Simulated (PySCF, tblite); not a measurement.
**C₃H₈F₂Ge: geometry, infrared bands and NMR shifts**

Aim: predict the infrared bands and NMR shifts of C₃H₈F₂Ge (`FC[CH]([GeH3])CF`).

Programs: tblite 0.8.0 and PySCF 2.14.0, with density-fitted response routines of our own. Each step states its level of theory. These are calculated values for one molecule in the gas phase, unless marked as measured. Atoms are numbered from 0 throughout.

### 1 The molecule as given

14 atoms, charge 0, multiplicity 1; geometry from: force field or distance geometry start.

Bonds of the start (Å): F0–C1 1.39, C1–C2 1.52, C2–Ge3 1.95, C2–C4 1.51, C4–F5 1.39, C1–H6 1.09, C1–H7 1.10, C2–H8 1.11, Ge3–H9 1.56, Ge3–H10 1.52, Ge3–H11 1.56, C4–H12 1.10, C4–H13 1.11.

### 2 Relaxing the molecule with GFN2-xTB

What the job is given:

```
{"job": {"kind": "relax", "xc": "GFN2-xTB", "basis": "xTB"}, "charge": 0, "multiplicity": 1}
F     -0.615000    -0.978300     1.593800
C     -1.212100    -0.809500     0.351300
C     -0.327200     0.159700    -0.412400
Ge     1.431600    -0.674500    -0.533100
C     -0.221900     1.452900     0.351700
F      0.574000     2.319500    -0.395500
H     -2.221100    -0.391100     0.394300
H     -1.147800    -1.750500    -0.211000
H     -0.801800     0.274600    -1.413200
H      1.141000    -2.208700    -0.496000
H      2.103500    -0.325600    -1.848200
H      2.218900    -0.221600     0.738400
H     -1.238800     1.829300     0.538300
H      0.316100     1.323300     1.319400
```

Run with:

```bash
$ OMP_NUM_THREADS=1 python probes_run.py task.json out
```

The driver reads the jobs from task.json and runs them one after another.

The program printed:

```text
step      E/eV     max force
  0    -595.14299    1.074
  1    -595.23598    0.746
  2    -595.34673    0.744
  3    -595.37695    0.489
  4    -595.40614    0.326
  5    -595.42209    0.539
  6    -595.44089    0.527
  7    -595.45087    0.283
  8    -595.45703    0.208
  9    -595.46187    0.197
 10    -595.46767    0.307
 11    -595.47347    0.278
 12    -595.47795    0.156
 13    -595.48130    0.155
 14    -595.48477    0.180
 15    -595.48904    0.233
 16    -595.49346    0.170
 17    -595.49708    0.161
 18    -595.50046    0.163
 19    -595.50540    0.270
 20    -595.51338    0.360
 21    -595.52227    0.290
 22    -595.52756    0.151
 23    -595.53045    0.132
 24    -595.53305    0.150
 25    -595.53617    0.187
 26    -595.53926    0.163
 27    -595.54123    0.101
 28    -595.54256    0.090
 29    -595.54381    0.117
 30    -595.54505    0.123
 31    -595.54623    0.081
 32    -595.54730    0.080
 33    -595.54856    0.127
 34    -595.55073    0.188
 35    -595.55300    0.185
 36    -595.55428    0.119
 37    -595.55480    0.062
 38    -595.55523    0.101
 39    -595.55585    0.127
 40    -595.55659    0.107
 41    -595.55720    0.058
 42    -595.55759    0.050
 43    -595.55786    0.051
 44    -595.55809    0.052
 45    -595.55826    0.034
 46    -595.55839    0.035
 47    -595.55855    0.037
 48    -595.55877    0.051
 49    -595.55901    0.043
 50    -595.55919    0.032
 51    -595.55933    0.036
 52    -595.55950    0.054
 53    -595.55972    0.058
 54    -595.55992    0.039
 55    -595.56006    0.040
 56    -595.56021    0.042
 57    -595.56042    0.065
 58    -595.56070    0.073
 59    -595.56094    0.050
 60    -595.56108    0.029
 61    -595.56115    0.025
 62    -595.56121    0.028
 63    -595.56126    0.020
 64    -595.56130    0.014
 65    -595.56132    0.015
 66    -595.56136    0.017
 67    -595.56139    0.020
 68    -595.56143    0.016
 69    -595.56147    0.018
 70    -595.56151    0.018
 71    -595.56157    0.029
 72    -595.56166    0.032
 73    -595.56175    0.022
 74    -595.56182    0.021
 75    -595.56187    0.017
 76    -595.56191    0.017
 77    -595.56193    0.013
 78    -595.56194    0.009
```

Relaxation path: (not every step is listed)

```csv
step,energy from step 0 (eV),largest force (eV/Å)
0,0.0000,1.0741
1,-0.0930,0.7460
2,-0.2037,0.7440
3,-0.2340,0.4889
4,-0.2631,0.3264
5,-0.2791,0.5395
6,-0.2979,0.5269
7,-0.3079,0.2831
8,-0.3140,0.2075
14,-0.3418,0.1802
20,-0.3704,0.3596
26,-0.3963,0.1625
32,-0.4043,0.0803
38,-0.4122,0.1008
44,-0.4151,0.0518
50,-0.4162,0.0323
56,-0.4172,0.0421
62,-0.4182,0.0278
68,-0.4184,0.0158
73,-0.4188,0.0220
74,-0.4188,0.0214
75,-0.4189,0.0170
76,-0.4189,0.0173
77,-0.4189,0.0125
78,-0.4189,0.0091
```

Distances of close pairs at the start and the end, largest changes first:

```
   bond  before (Å)  after (Å)  change (Å)
Ge3–H11       1.563      1.487      -0.076
 Ge3–H9       1.562      1.496      -0.066
 C2–Ge3       1.950      1.999      +0.048
Ge3–H10       1.517      1.490      -0.027
  C2–H8       1.114      1.092      -0.022
 C4–H13       1.115      1.094      -0.021
  C4–F5       1.394      1.380      -0.014
  C2–C4       1.506      1.518      +0.012
```

The next job starts from the end point, and lists it.

### 3 Infrared spectrum with GFN2-xTB

What the job is given:

```
{"job": {"kind": "ir", "xc": "GFN2-xTB", "basis": "xTB"}, "charge": 0, "multiplicity": 1}
F     -0.498678    -1.235458     1.525357
C     -1.238395    -0.828835     0.432537
C     -0.383773     0.097592    -0.404361
Ge     1.465200    -0.650276    -0.531033
C     -0.261859     1.463667     0.245295
F      0.828871     2.107948    -0.302616
H     -2.143119    -0.348851     0.821727
H     -1.499429    -1.737122    -0.117664
H     -0.835952     0.200513    -1.392648
H      1.371028    -2.127393    -0.748964
H      2.187897    -0.036491    -1.680869
H      2.197291    -0.381796     0.734974
H     -1.132147     2.107470     0.080176
H     -0.057612     1.368561     1.315923
```

The program printed:

```text
mode    cm-1     km/mol
  1      76.9      4.66
  2     101.7      7.85
  3     139.1      6.14
  4     164.0      1.94
  5     201.9      3.43
  6     275.0      2.02
  7     386.7     14.59
  8     487.1     59.55
  9     507.1     45.73
 10     563.8     30.74
 11     651.6     42.24
 12     761.3    316.45
 13     847.7    111.51
 14     850.5    116.92
 15     904.4      9.53
 16     955.3     48.56
 17     963.7     20.49
 18    1020.2     64.24
 19    1079.1     31.56
 20    1113.8     22.90
 21    1158.3     20.84
 22    1209.1     14.31
 23    1218.7      4.37
 24    1279.7      1.30
 25    1315.0      8.19
 26    1330.9      9.16
 27    1447.8      0.75
 28    1453.1      0.73
 29    2013.3    129.05
 30    2098.4    403.62
 31    2129.4    390.29
 32    2931.9     21.46
 33    2937.4     74.97
 34    2952.6     10.03
 35    2955.6     15.41
 36    2964.2     68.15
```

The strongest bands and the atoms that carry them (share of the mass-weighted mode):

| cm⁻¹ | km/mol | atoms |
| --- | --- | --- |
| 761 | 316.4 | H11 33 %, H9 31 %, H10 31 % |
| 848 | 111.5 | H11 47 %, H9 39 %, H10 11 % |
| 850 | 116.9 | H10 53 %, H9 28 %, H11 17 % |
| 2013 | 129.1 | H9 62 %, H10 22 %, H11 15 % |
| 2098 | 403.6 | H10 53 %, H9 35 %, H11 10 % |
| 2129 | 390.3 | H11 73 %, H10 24 % |
| 2937 | 75.0 | H12 78 % |
| 2964 | 68.2 | H8 59 %, H7 22 %, H13 11 % |

### 4 Shielding tensors: PBE0/pcSseg-1

Same as in step 3 but for these lines:

```diff
@@ -1,2 +1,2 @@
-{"job": {"kind": "ir", "xc": "GFN2-xTB", "basis": "xTB"}, "charge": 0, "multiplicity": 1}
+{"job": {"kind": "nmr", "xc": "PBE0", "basis": "pcSseg-1"}, "charge": 0, "multiplicity": 1}
 F     -0.498678    -1.235458     1.525357
```

With the program's defaults for keys left out, this is: GIAO PBE0/pcSseg-1 NMR shielding, non-relativistic, gas phase.

The program printed:

```text
coarse grid: 53336 points
cycle   1  E = -2394.8590829588  dE = -1.503e-01  |g| = 1.015e+00  |ddm| = 3.259e+00
cycle   2  E = -2394.8014805799  dE =  5.760e-02  |g| = 1.161e+00  |ddm| = 1.180e+00
cycle   3  E = -2394.9482441727  dE = -1.468e-01  |g| = 1.450e-01  |ddm| = 7.624e-01
cycle   4  E = -2394.9508614298  dE = -2.617e-03  |g| = 5.877e-02  |ddm| = 1.053e-01
cycle   5  E = -2394.9512967598  dE = -4.353e-04  |g| = 5.903e-03  |ddm| = 4.064e-02
cycle   6  E = -2394.9513036177  dE = -6.858e-06  |g| = 2.056e-03  |ddm| = 6.469e-03
final grid: 112848 points
cycle   7  E = -2394.9511826462  dE =  5.666e-07  |g| = 2.608e-03  |ddm| = 4.482e-03
cycle   8  E = -2394.9511813858  dE =  1.260e-06  |g| = 3.444e-03  |ddm| = 4.971e-03
cycle   9  E = -2394.9511842917  dE = -2.906e-06  |g| = 2.692e-04  |ddm| = 2.891e-03
cycle  10  E = -2394.9511843008  dE = -9.110e-09  |g| = 2.467e-05  |ddm| = 1.539e-04
cycle  11  E = -2394.9511843009  dE = -1.046e-10  |g| = 4.350e-06  |ddm| = 2.256e-05
converged SCF energy = -2394.9511843009

GIAO shielding tensors (ppm)
atom      isotropic    diamagn.    paramagn.     s11        s22        s33       span
  0 F      414.240     475.602     -61.362    355.361    414.538    472.820    117.459
  1 C      103.100     241.607    -138.507     65.638     87.068    156.593     90.955
  2 C      150.925     251.489    -100.564    135.144    150.450    167.180     32.036
  3 Ge    1563.567    2755.369   -1191.802   1503.515   1539.325   1647.860    144.345
  4 C      100.230     243.166    -142.936     59.034     83.064    158.593     99.559
  5 F      403.599     474.529     -70.930    342.091    396.982    471.726    129.634
  6 H       27.058      28.621      -1.563     22.446     26.669     32.060      9.614
  7 H       26.940      28.958      -2.018     22.492     26.108     32.219      9.727
  8 H       29.656      31.973      -2.317     26.524     26.972     35.472      8.948
  9 H       28.168      29.384      -1.216     21.516     23.162     39.827     18.311
 10 H       28.050      29.343      -1.294     21.063     23.274     39.813     18.750
 11 H       28.020      29.328      -1.308     21.800     23.209     39.050     17.249
 12 H       26.603      28.767      -2.164     22.244     26.521     31.044      8.800
 13 H       26.951      29.655      -2.703     22.537     27.757     30.560      8.023
```

It took 47 s on 1 thread of Arm Neoverse N1, shared host; peak memory 0.72 GiB.

The references, computed at this level on geometries of the same kind, shield at (ppm): 1H TMS 31.72, 13C TMS 186.9, 19F CFCl3 170.9, 73Ge GeMe4 1331. Their shielding less the atom's gives the shift. The references are single molecules in the gas phase, so shifts against H2O, NH3, PH3, H3PO4 or CFCl3 are not on the usual liquid scales and can be off by tens of ppm. Atoms listed in one row are averaged.

```csv
atoms,environment,σ (ppm),δ (ppm)
"C1, C4",sp3 CH2 bonded to F,101.7,85.3
C2,sp3 CH bonded to Ge,150.9,36.0
"H7, H12",hydrogen on an sp3 CH2 bonded to F,26.77,4.95
"H6, H13",hydrogen on an sp3 CH2 bonded to F,27.00,4.71
"H9, H10, H11",hydrogen on a germanium bonded to C,28.08,3.64
H8,hydrogen on an sp3 CH bonded to Ge,29.66,2.06
"F0, F5",fluorine on an sp3 carbon,408.9,-238.0
Ge3,"germanium bonded to C, 3 H",1564,-233
```

Charges from the same density, by scheme (e):

```
 atoms  Mulliken    IAO  Hirshfeld  ESP fit
F0, F5     -0.34  -0.33      -0.11    -0.21
C1, C4      0.23   0.04       0.02    -0.03
    C2     -0.66  -0.37      -0.12    -0.06
   Ge3      0.29   0.49       0.28     0.17
```

Mayer bond orders: F0–C1 0.86, C1–C2 1.00, C2–Ge3 0.83, C2–C4 0.98, C4–F5 0.86.

The fields below are evaluated on a grid from the run's orbitals.

Frontier orbitals at PBE0/pcSseg-1, with the share of their density that lies nearest to each atom:

| orbital | energy (eV) | lies on |
| --- | --- | --- |
| HOMO | -8.62 | C2 33 %; Ge3 15 %; H12 8 % |
| LUMO | 1.12 | H7, H8 about 17 % each; H6, H9, H10 about 9 % each; H11, H12 about 7 % each |

ELF in a plane through or near 7 of the atoms.

Ten even steps from ' ' (0.00) to '@' (1.00):
```
                                                        
                                                        
                                                        
                ....        ..====::                    
          ..**%%@@%%--      ++%%@@##::                  
        ..%%@@@@@@@@@@    ..**@@@@%%--....              
        ::%%@@@@@@@@@@..  ..++@@@@%%++**####::          
        ..++@@@@@@%%**::....====++::@@@@@@@@##          
          ::++++::::..--++++##%%++++@@@@@@@@##          
        ..::--..++==**::%%##--**##====**%%**..          
      ..--####==::++----%%**::++**::                    
      ::**@@@@@@**--::::::++%%%%##====--                
      ..++%%@@@@**--      ::==..::%%@@@@%%==            
          ==++==    ::##%%####==++@@@@@@@@##            
                    ==%%##--##==::##@@@@@@++            
                    ..++##%%%%==..  ==++::              
                      ::==++++--                        
                                                        
                                                        
                                                        
```
The map spans 10.3 Å across and 9.7 Å up, centred on the molecule. Atoms in the plane (x, y in Å): C1 (1.0, 1.2), Ge3 (-1.7, 0.2), C4 (0.7, -1.3), F5 (-0.2, -2.3), H6 (2.1, 1.0), H9 (-2.1, 1.6), H12 (1.6, -1.7).

log10 of the density (e/Å³) in the same plane.

Ten even steps from ' ' (-4.0) to '@' (2.0):
```
                                                        
                                                        
                            ..........                  
          ..::::::::::....::::------::::..              
      ....::----------::::--========----::..            
      ..::--==++++++==----==++****++++==----::..        
    ..::--==++******++======++**##**++++====--..        
    ..::--==++********++++++**##%%##****++++--::..      
  ....::--==++****##**++++****######****++++--::..      
  ..::::--==++**%%@@%%******####****++++====--..        
  ..::----==++**##%%##******####**++====----::..        
  ..::----==++******++++++****##****++==----..          
  ....::--==++++++++==++++****####****++==--::          
    ..::::------====++**######**********==--::          
      ....::::::----++##%%@@##**++++++++==--..          
          ......::--==****##**++====----::::..          
                ..::--==++++++==--::::::....            
                    ..::------::....                    
                          ....                          
                                                        
```
The map spans 10.3 Å across and 9.7 Å up, centred on the molecule. Atoms in the plane (x, y in Å): C1 (1.0, 1.2), Ge3 (-1.7, 0.2), C4 (0.7, -1.3), F5 (-0.2, -2.3), H6 (2.1, 1.0), H9 (-2.1, 1.6), H12 (1.6, -1.7).

On the surface of density 0.002 e/bohr³ the electrostatic potential runs from -0.99 V near F5 to 1.22 V near H6.

### 5 Outcome

| quantity | value |
| --- | --- |
| strongest single infrared mode (GFN2-xTB) | 2098 cm⁻¹, 404 km/mol |
| zero-point energy (GFN2-xTB) | 62.1 kcal/mol |
| 13C shifts against TMS (PBE0/pcSseg-1, means over atoms taken as alike) | 85.3, 36.0 ppm |
| 1H shifts against TMS (PBE0/pcSseg-1, means over atoms taken as alike) | 4.95, 4.71, 3.64, 2.06 ppm |
| 19F shifts against CFCl3 (PBE0/pcSseg-1, means over atoms taken as alike) | -238.0 ppm |
| 73Ge shifts against GeMe4 (PBE0/pcSseg-1) | -233 ppm |
| surface potential, least and greatest | -0.99 V and 1.22 V |

What this shows: The optimisation took 78 steps and gained 0.419 eV; among the close pairs (by a distance rule), Ge3–H11 changed most, from 1.563 to 1.487 Å. All 36 modes are real, so the xTB geometry is a minimum. The strongest single mode, at 2098 cm⁻¹, moves mainly H10 and H9. GFN2-xTB is a fitted tight-binding method: band positions and strengths are rough. Its intensities can rank the bands wrongly. At PBE0/pcSseg-1: Shielding is most anisotropic at Ge3 (span 144 ppm, paramagnetic term -1192 ppm). Spin-orbit coupling is left out, which matters for shieldings and couplings at and beside the heavy atoms.
